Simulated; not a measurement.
# BaAl2H: what a guessed cell relaxes into, part 2 of 2

Aim: relax a trial structure of BaAl2H and see where it ends.

DFT PBE, scalar-relativistic, plane waves, PAW.

## 4. Relaxation on the finer mesh

The end of the coarse run is made exact in the group found at a tolerance of 0.06 Å and reduced to its primitive cell.

Contents of input.yaml:

```yaml
crystal:
  lattice:
    - [3.1976007979, 0.0, 0.0]
    - [0.0, 3.1976007979, 0.0]
    - [0.0, 0.0, 9.8120056314]
  atoms:
    - { symbol: Ba, position: [0.0, 0.0, 0.0] }
    - { symbol: Al, position: [0.0, 0.0, 0.323411884] }
    - { symbol: Al, position: [0.0, 0.0, 0.676588116] }
    - { symbol: H, position: [0.0, 0.0, 0.5] }
basis:
  ecutwfc: 420
kpoints:
  mp_grid: { grid: [14, 14, 6] }
hamiltonian:
  xc: pbe
scf:
  occupations: { method: gaussian, width: 0.1 }
output:
  forces: true
  stress: true
  eigenvalues: true
relax:
  adjacent_minimum: "off"
  f_tol: 0.01
  max_steps: 80
  cell: { stress_tol: 0.05 }
```

Run with:

```bash
$ dft run input.yaml --threads 1 --pin off --max-ram 2048MiB --backend cpu --events-out ev --progress --plain --runs-dir out
```

Output (excerpt; [...] marks lines left out):

```text
Warning: RAYON_NUM_THREADS=1 ignored (pool sized by the plan → 1); use --threads N
[...]
Pseudopotentials: kind: paw
Pseudopotential: Ba, paw, valence charge 10, recommended cutoff 420 eV (normal), Ba.paw
Pseudopotential: Al, paw, valence charge 3, recommended cutoff 420 eV (normal), Al.paw
Pseudopotential: H, paw, valence charge 1, recommended cutoff 420 eV (normal), H.paw
Functional definition: PBE
[...]
Crystal: 4 atoms, lattice volume = 100.324 Å³
Basis set: ecut = 420 eV, 1945 PW (Γ), exchange–correlation on 48×48×144 points (8 copies of the dense FFT grid, shifted against one another)
Bands: 13, of which v1, the nominal top of the filled ones, is band 9 counted from 1 (8 counted from 0)
Symmetry: 16 space group operations
Space group: P4/mmm (ITA 123), of the structure as read, at distance tolerance 4.6e-5 Å
k-points: 144 of 1176
[...]
        0.000000       0.000000       0.019416
  P = ⅓ Tr σ = 0.0082 GPa (0.082 kbar)
--- Band table (eV; the first three rows and the last of 144) ---
  k-point 0: bands = ["-23.3554", "-8.6176", "-6.8920", "-6.8920", "-2.5288", "0.0566", "1.5633", "4.9021", "5.3087", "6.8827", "7.7281", "10.7461", "10.8697"]
[...]
--- Relaxed structure (3 steps of the walk, 3 accepted, 1 SCFs on fresh bases) ---
  F+E_penalty+E_count = -7037.96625043 eV   max|allowed force component| = 1.414e-3 eV/Å   (the final SCF, on the basis selected at the relaxed cell)
  cell:  # Å, volume = 102.0861 Å³
    - [3.219241632520175, -6.626730491696947e-35, 0.0]
    - [-6.626730491696947e-35, 3.219241632520175, 0.0]
    - [0.0, 0.0, 9.850526582589442]
  atoms:
    - { symbol: Ba, position: [2.2468788089320804e-35, -9.411010718040127e-37, -5.5248754088352876e-21] }
    - { symbol: Al, position: [3.646766653240549e-36, -9.411010718040127e-37, 0.32305998493181753] }
    - { symbol: Al, position: [-3.8820419211915527e-36, -9.411010718040127e-37, 0.6769400150681824] }
    - { symbol: H, position: [-2.22335128213698e-35, 2.8233032154120383e-36, 0.5] }
```

Run time: 46 s. Hardware: 1 thread of Arm Neoverse V2, shared host; peak memory 0.56 GiB.

Step by step:

| step | energy from step 1 (eV/cell) | largest force component (eV/Å) | pressure (GPa) | volume (Å³) |
| --- | --- | --- | --- | --- |
| 1 | 0.0000 | 0.0422 | 0.36 | 100.32 |
| 2 | -0.0015 | 0.0182 | 0.09 | 101.64 |
| 3 | -0.0016 | 0.0013 | 0.00 | 102.09 |
| 4 | -0.0020 | 0.0014 | 0.01 | 102.09 |

Step 1 is the start. Step 4 repeats the geometry before it on a plane-wave basis chosen anew for that cell, so its energy need not be comparable with the rows above.

|  | before | after | change |
| --- | --- | --- | --- |
| a (Å) | 3.198 | 3.219 | +0.7 % |
| b (Å) | 3.198 | 3.219 | +0.7 % |
| c (Å) | 9.812 | 9.851 | +0.4 % |
| volume (Å³/atom) | 25.08 | 25.52 | +1.8 % |
| shortest distance (Å) | 1.733 | 1.743 | +0.6 % |
| space group (0.01 Å) | P4/mmm | P4/mmm | same |

Forces and stress were held to the start's 16 operations: a distortion of lower symmetry was not tested.

## 5. Outcome

The summary covers parts 1 to 2. Changes of volume or cell count from the first structure of part 1.

```
                                                              quantity                                                                      value
                                symmetry at the end (tolerance 0.05 Å)                                               space group P4/mmm (No. 123)
                                                     conventional cell  a = 3.219 Å, b = 3.219 Å, c = 9.851 Å, α = 90.00°, β = 90.00°, γ = 90.00°
                                                                volume                                                              25.52 Å³/atom
energy over the elements (uncorrected; H, N, O, F and Cl as molecules)                                                              +0.61 eV/atom
                                                       gap on the mesh                                                               none (metal)
```

**Reading.** The space group P4/mmm (No. 123) is kept, and the volume per atom grows by 43.2 % from the first guess. With a positive formation energy it can't be a ground state. No finished test with a distortion of lower symmetry is shown, so the end may be a saddle point.
